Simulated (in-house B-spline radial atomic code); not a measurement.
# Ts⁸⁰⁺: excited configurations

Wanted: excitation energies of Ts⁸⁰⁺ as differences of total energies (ΔSCF).

The numbers are computed with in-house B-spline radial atomic code version 1 (Dirac-Hartree-Fock, average of configuration, Fermi nucleus, basis-set limit), except any that are marked as measured or tabulated.

## Step 1: Starting point

- element: tennessine (Z = 117)
- charge: +80
- electrons: 37
- configuration: [Kr] 4d1
- Hamiltonian: Dirac-Coulomb
- nucleus: Fermi, rms radius 6.129 fm

The outer shells:

[Kr] 4d1
```
[Kr] core
4d [↑ ][  ][  ][  ][  ]
```

The boxes draw the filling by Hund's rule, which heavy ions in jj coupling don't follow; these runs average over all states of the configuration.

The configuration is taken from the isoelectronic series, and need not be the lowest at this charge.

Settings of the run:

```ini
Z = 117
electrons = 37.0
configuration = [Kr] 4d1
hamiltonian = dirac
method = hf
spin_polarised = False
nucleus = fermi
rms_radius = 6.128898200322215
mass_number = 294
atomic_mass = 294.21084
speed_of_light = 137.035999084
```

This reference run was done before. Its total energy is -47191.465233 hartree, and its levels are (the highest eight at most):

| orbital | occupation | energy (eV) | <r> (bohr) |
| --- | --- | --- | --- |
| 3p3/2 | 4 | -13787.6 | 0.1132 |
| 3d3/2 | 4 | -13008.6 | 0.09627 |
| 3d5/2 | 6 | -12431.8 | 0.1026 |
| 4s1/2 | 2 | -8490.10 | 0.1973 |
| 4p1/2 | 2 | -8238.30 | 0.1913 |
| 4p3/2 | 4 | -7005.86 | 0.2259 |
| 4d3/2 | 0.4 | -6671.93 | 0.2128 |
| 4d5/2 | 0.6 | -6465.93 | 0.2212 |

## Step 2: Run with [Ar] 3d9 4s2 4p6 4d1 6p1

The settings differ from step 1 so:

```diff
@@ -2,3 +2,3 @@
 electrons = 37.0
-configuration = [Kr] 4d1
+configuration = [Ar] 3d9 4s2 4p6 4d1 6p1
 hamiltonian = dirac
```

Main fields of the result record, rounded:

```text
{
  "status": "converged",
  "scf [iteration, energy, orbital gradient]": [
    [1, -46645.0352074, 20.8],
    [2, -46833.462274, 1.63],
    [3, -46835.1054458, 0.733],
    [4, -46835.4365426, 0.329],
    [5, -46835.5187495, 0.0341],
    [6, -46835.5196747, 0.000158],
    [7, -46835.5196747, 1.98e-06],
    [8, -46835.5196747, 2.73e-08]
  ],
  "energy [hartree]": {"total": -46835.5196747, "kinetic": 73741.7914782, "nuclear": -126678.420419, "coulomb": 6588.62888505, "exact_exchange": -487.519619239},
  "breit [hartree]": {"gaunt": 99.0361, "retardation": -9.405445, "frequency_dependence": -3.08721},
  "qed [hartree]": {"uehling": -43.63861, "wichmann_kroll": 2.811275},
  "recoil [hartree]": 0.04210499,
  "orbitals [hartree, bohr; first row names the columns]": [
    ["name", "occ", "eps", "<r>"],
    ["1s1/2", 2.0, -8204.954, 0.0089872],
    ["2s1/2", 2.0, -1884.9924, 0.036743],
    ["2p1/2", 2.0, -1847.7269, 0.028023],
    ["2p3/2", 4.0, -1330.6762, 0.042265],
    ["3s1/2", 2.0, -661.71479, 0.096963],
    ["3p1/2", 2.0, -643.50889, 0.08901],
    ["3p3/2", 4.0, -511.91382, 0.11278],
    ["3d3/2", 3.6, -484.16525, 0.095856],
    ["3d5/2", 5.4, -462.77186, 0.10211],
    ["4s1/2", 2.0, -315.23844, 0.19637],
    ["4p1/2", 2.0, -306.11267, 0.1902],
    ["4p3/2", 4.0, -260.2282, 0.22457],
    ["4d3/2", 0.4, -248.17422, 0.21129],
    ["4d5/2", 0.6, -240.47231, 0.21957],
    ["6p1/2", 0.33333, -116.51066, 0.50977],
    ["6p3/2", 0.66667, -105.43236, 0.5647]
  ],
  "sum_r [bohr^k]": {"-1": 1084.15, "1": 4.470162, "2": 1.007678},
  "energy_minus_base [hartree]": 355.945559
}
```

Run time: 0.94 s. Hardware: 1 thread, shared host.

energy_minus_base is the energy less that of the reference run.

## Step 3: Configuration [Ar] 3d10 4s2 4p5 4d1 8p1

The settings differ from step 2 so:

```diff
@@ -2,3 +2,3 @@
 electrons = 37.0
-configuration = [Ar] 3d9 4s2 4p6 4d1 6p1
+configuration = [Ar] 3d10 4s2 4p5 4d1 8p1
 hamiltonian = dirac
```

From the record:

```text
{
  "status": "converged",
  "scf [iteration, energy, orbital gradient]": [
    [1, -46783.1443859, 22.7],
    [2, -46975.163124, 1.91],
    [3, -46976.9792115, 0.849],
    [4, -46977.3424819, 0.378],
    [5, -46977.4316791, 0.0414],
    [6, -46977.4327608, 0.000241],
    [7, -46977.4327608, 1.69e-06],
    [8, -46977.4327608, 4.28e-08]
  ],
  "energy [hartree]": {"total": -46977.4327608, "kinetic": 73797.6377755, "nuclear": -126946.155039, "coulomb": 6666.05755961, "exact_exchange": -494.973057302},
  "breit [hartree]": {"gaunt": 99.22829, "retardation": -9.418946, "frequency_dependence": -3.059234},
  "qed [hartree]": {"uehling": -43.58308, "wichmann_kroll": 2.807062},
  "recoil [hartree]": 0.04217254,
  "orbitals [hartree, bohr; first row names the columns]": [
    ["name", "occ", "eps", "<r>"],
    ["1s1/2", 2.0, -8202.1207, 0.0089867],
    ["2s1/2", 2.0, -1881.5373, 0.036747],
    ["2p1/2", 2.0, -1844.3221, 0.028027],
    ["2p3/2", 4.0, -1327.2619, 0.042285],
    ["3s1/2", 2.0, -659.63419, 0.097132],
    ["3p1/2", 2.0, -641.28646, 0.089246],
    ["3p3/2", 4.0, -510.27746, 0.11317],
    ["3d3/2", 4.0, -481.83363, 0.096165],
    ["3d5/2", 6.0, -460.58414, 0.10246],
    ["4s1/2", 2.0, -314.61944, 0.19687],
    ["4p1/2", 1.6667, -305.66136, 0.19073],
    ["4p3/2", 3.3333, -260.13265, 0.2251],
    ["4d3/2", 0.4, -247.85493, 0.21208],
    ["4d5/2", 0.6, -240.22597, 0.22032],
    ["8p1/2", 0.33333, -61.368567, 0.97755],
    ["8p3/2", 0.66667, -57.049756, 1.0525]
  ],
  "sum_r [bohr^k]": {"-1": 1086.437, "1": 4.848052, "2": 1.816371},
  "energy_minus_base [hartree]": 214.032472
}
```

It took 1.1 s on 1 thread, shared host.

Radial density 4πr²n(r) and radial functions P(r) = rR(r):

| r (bohr) | 4πr²n | 4p3/2 | 4d5/2 | 8p3/2 |
| --- | --- | --- | --- | --- |
| 0.00116 | 112.9 | 0.0236 | 0.0002 | 0.0077 |
| 0.00177 | 155.3 | 0.0489 | 0.0006 | 0.0160 |
| 0.00270 | 197.0 | 0.0990 | 0.0020 | 0.0323 |
| 0.00413 | 223.4 | 0.1956 | 0.0066 | 0.0637 |
| 0.00631 | 219.1 | 0.3671 | 0.0205 | 0.1194 |
| 0.00965 | 191.3 | 0.6385 | 0.0613 | 0.2065 |
| 0.0148 | 186.2 | 0.9776 | 0.1724 | 0.3125 |
| 0.0226 | 225.1 | 1.1759 | 0.4326 | 0.3645 |
| 0.0345 | 222.1 | 0.8017 | 0.9216 | 0.2172 |
| 0.0528 | 181.2 | -0.4467 | 1.5014 | -0.2027 |
| 0.0807 | 217.8 | -1.5847 | 1.4208 | -0.4604 |
| 0.123 | 139.1 | -0.4568 | -0.2123 | 0.1502 |
| 0.189 | 67.91 | 2.1536 | -2.2605 | 0.4657 |
| 0.288 | 24.32 | 1.9570 | -1.8596 | -0.6749 |
| 0.441 | 1.196 | 0.3679 | -0.3811 | 0.6676 |
| 0.674 | 0.7090 | 0.0097 | -0.0123 | -0.7510 |
| 1.03 | 1.175 | 0.0000 | 0.0000 | 0.9397 |
| 1.58 | 0.1930 | 0.0000 | 0.0000 | 0.4933 |
| 2.41 | 1.030e-05 | 0.0000 | 0.0000 | 0.0039 |
| 3.68 | 5.746e-10 | 0.0000 | 0.0000 | 0.0000 |

Clear maxima of the radial density (full grid of the record): 0.0051, 0.028, 0.081, 0.67, 1.3 bohr.

## Step 4: Run with [Ar] 3d9 4s2 4p6 4d1 7g1

The settings differ from step 3 so:

```diff
@@ -2,3 +2,3 @@
 electrons = 37.0
-configuration = [Ar] 3d10 4s2 4p5 4d1 8p1
+configuration = [Ar] 3d9 4s2 4p6 4d1 7g1
 hamiltonian = dirac
```

From the record:

```text
{
  "status": "converged",
  "scf [iteration, energy, orbital gradient]": [
    [1, -46603.5903198, 20.7],
    [2, -46792.7873456, 1.63],
    [3, -46794.3281933, 0.735],
    [4, -46794.6412728, 0.331],
    [5, -46794.71993, 0.0332],
    [6, -46794.7207489, 0.000163],
    [7, -46794.7207489, 1.94e-06],
    [8, -46794.7207489, 4.1e-08]
  ],
  "energy [hartree]": {"total": -46794.7207489, "kinetic": 73681.4915191, "nuclear": -126554.376216, "coulomb": 6565.23280229, "exact_exchange": -487.068853773},
  "breit [hartree]": {"gaunt": 98.89391, "retardation": -9.382945, "frequency_dependence": -3.079774},
  "qed [hartree]": {"uehling": -43.63154, "wichmann_kroll": 2.810682},
  "recoil [hartree]": 0.04214036,
  "orbitals [hartree, bohr; first row names the columns]": [
    ["name", "occ", "eps", "<r>"],
    ["1s1/2", 2.0, -8205.9335, 0.0089871],
    ["2s1/2", 2.0, -1885.7904, 0.036742],
    ["2p1/2", 2.0, -1848.56, 0.028022],
    ["2p3/2", 4.0, -1331.4421, 0.042263],
    ["3s1/2", 2.0, -662.32885, 0.096951],
    ["3p1/2", 2.0, -644.13652, 0.088999],
    ["3p3/2", 4.0, -512.4966, 0.11276],
    ["3d3/2", 3.6, -484.78513, 0.095836],
    ["3d5/2", 5.4, -463.37877, 0.10209],
    ["4s1/2", 2.0, -315.72805, 0.19634],
    ["4p1/2", 2.0, -306.60511, 0.19018],
    ["4p3/2", 4.0, -260.6997, 0.22453],
    ["4d3/2", 0.4, -248.66583, 0.21122],
    ["4d5/2", 0.6, -240.95826, 0.2195],
    ["7g7/2", 0.44444, -68.441952, 0.76145],
    ["7g9/2", 0.55556, -68.231946, 0.76446]
  ],
  "sum_r [bohr^k]": {"-1": 1083.09, "1": 4.686227, "2": 1.33177},
  "energy_minus_base [hartree]": 396.744484
}
```

Wall time 1.2 s (1 thread, shared host).

## Step 5: Configuration [Ar] 3d9 4s2 4p6 4d2

The settings differ from step 4 so:

```diff
@@ -2,3 +2,3 @@
 electrons = 37.0
-configuration = [Ar] 3d9 4s2 4p6 4d1 7g1
+configuration = [Ar] 3d9 4s2 4p6 4d2
 hamiltonian = dirac
```

From the record:

```text
{
  "status": "converged",
  "scf [iteration, energy, orbital gradient]": [
    [1, -46779.3069559, 20.6],
    [2, -46966.0441892, 1.63],
    [3, -46967.6391714, 0.732],
    [4, -46967.9612145, 0.329],
    [5, -46968.0414533, 0.0338],
    [6, -46968.0423344, 0.000163],
    [7, -46968.0423344, 2.12e-06],
    [8, -46968.0423344, 4.15e-08]
  ],
  "energy [hartree]": {"total": -46968.0423344, "kinetic": 73860.1187332, "nuclear": -127022.606081, "coulomb": 6685.1904543, "exact_exchange": -490.745440654},
  "breit [hartree]": {"gaunt": 99.17944, "retardation": -9.435043, "frequency_dependence": -3.080727},
  "qed [hartree]": {"uehling": -43.62301, "wichmann_kroll": 2.810141},
  "recoil [hartree]": 0.04211147,
  "orbitals [hartree, bohr; first row names the columns]": [
    ["name", "occ", "eps", "<r>"],
    ["1s1/2", 2.0, -8201.8687, 0.0089871],
    ["2s1/2", 2.0, -1881.8327, 0.036746],
    ["2p1/2", 2.0, -1844.5559, 0.028025],
    ["2p3/2", 4.0, -1327.5466, 0.042272],
    ["3s1/2", 2.0, -658.98323, 0.097011],
    ["3p1/2", 2.0, -640.72164, 0.089059],
    ["3p3/2", 4.0, -509.29934, 0.11288],
    ["3d3/2", 3.6, -481.4489, 0.095935],
    ["3d5/2", 5.4, -460.10109, 0.1022],
    ["4s1/2", 2.0, -313.31281, 0.19676],
    ["4p1/2", 2.0, -304.1874, 0.19063],
    ["4p3/2", 4.0, -258.54045, 0.22516],
    ["4d3/2", 0.8, -246.27302, 0.21196],
    ["4d5/2", 1.2, -238.62215, 0.2203]
  ],
  "sum_r [bohr^k]": {"-1": 1087.091, "1": 4.146803, "2": 0.72862},
  "energy_minus_base [hartree]": 223.422899
}
```

Wall time 0.56 s (1 thread, shared host).

## Step 6: Configuration [Ar] 3d10 4s2 4p5 4d2

The settings differ from step 5 so:

```diff
@@ -2,3 +2,3 @@
 electrons = 37.0
-configuration = [Ar] 3d9 4s2 4p6 4d2
+configuration = [Ar] 3d10 4s2 4p5 4d2
 hamiltonian = dirac
```

From the record:

```text
{
  "status": "converged",
  "scf [iteration, energy, orbital gradient]": [
    [1, -46967.506066, 22.5],
    [2, -47157.1290554, 1.88],
    [3, -47158.9899781, 0.835],
    [4, -47159.3601978, 0.371],
    [5, -47159.4504581, 0.0413],
    [6, -47159.4515992, 0.000244],
    [7, -47159.4515993, 1.85e-06],
    [8, -47159.4515993, 4.37e-08]
  ],
  "energy [hartree]": {"total": -47159.4515993, "kinetic": 73977.6197272, "nuclear": -127438.481781, "coulomb": 6799.82498416, "exact_exchange": -498.414529707},
  "breit [hartree]": {"gaunt": 99.46157, "retardation": -9.462583, "frequency_dependence": -3.057099},
  "qed [hartree]": {"uehling": -43.57176, "wichmann_kroll": 2.806291},
  "recoil [hartree]": 0.0422125,
  "orbitals [hartree, bohr; first row names the columns]": [
    ["name", "occ", "eps", "<r>"],
    ["1s1/2", 2.0, -8197.8187, 0.0089866],
    ["2s1/2", 2.0, -1877.2696, 0.03675],
    ["2p1/2", 2.0, -1840.0232, 0.028029],
    ["2p3/2", 4.0, -1323.0432, 0.042293],
    ["3s1/2", 2.0, -655.90351, 0.097188],
    ["3p1/2", 2.0, -637.4925, 0.089302],
    ["3p3/2", 4.0, -506.68693, 0.11328],
    ["3d3/2", 4.0, -478.11706, 0.096264],
    ["3d5/2", 6.0, -456.92163, 0.10257],
    ["4s1/2", 2.0, -311.81301, 0.19732],
    ["4p1/2", 1.6667, -302.8511, 0.1912],
    ["4p3/2", 3.3333, -257.59358, 0.22577],
    ["4d3/2", 0.8, -245.0841, 0.21285],
    ["4d5/2", 1.2, -237.51413, 0.22115]
  ],
  "sum_r [bohr^k]": {"-1": 1090.644, "1": 4.044845, "2": 0.6922725},
  "energy_minus_base [hartree]": 32.013634
}
```

Wall time 0.6 s (1 thread, shared host).

## Step 7: Energies above the reference

| net move | configuration | energy above the reference (eV) | largest <r> (bohr) |
| --- | --- | --- | --- |
| 4p → 4d | [Ar] 3d10 4s2 4p5 4d2 | 871.14 | 0.226 |
| 4p → 8p | [Ar] 3d10 4s2 4p5 4d1 8p1 | 5824.12 | 1.05 |
| 3d → 4d | [Ar] 3d9 4s2 4p6 4d2 | 6079.65 | 0.225 |
| 3d → 6p | [Ar] 3d9 4s2 4p6 4d1 6p1 | 9685.77 | 0.565 |
| 3d → 7g | [Ar] 3d9 4s2 4p6 4d1 7g1 | 10796.0 | 0.764 |

Quantum defects of the promoted electron, δ = n − ζ/√(−2ε) with ζ = 81 and ε its orbital energy in hartree:

| promotion | δ |
| --- | --- |
| 4p → 8p | 0.511 |
| 3d → 6p | 0.517 |
| 3d → 7g | 0.071 |

**Reading.** The lowest of them is 4p → 4d at 871.14 eV and the highest 3d → 7g at 10796.0 eV. Koopmans' estimate of the ionisation threshold is 6465.93 eV; 2 configurations exceed it by over 2 % and could autoionise. Of those tabulated, the defect is largest for 6p (0.52) and least for 7g (0.07); at this charge much of the defect is relativistic. Two partly filled shells share a symmetry and can mix in the average, which may lower the energy, for: 4p → 8p; 3d → 4d; 3d → 6p; 3d → 7g. These are averages over configurations, without correlation, not spectroscopic levels.
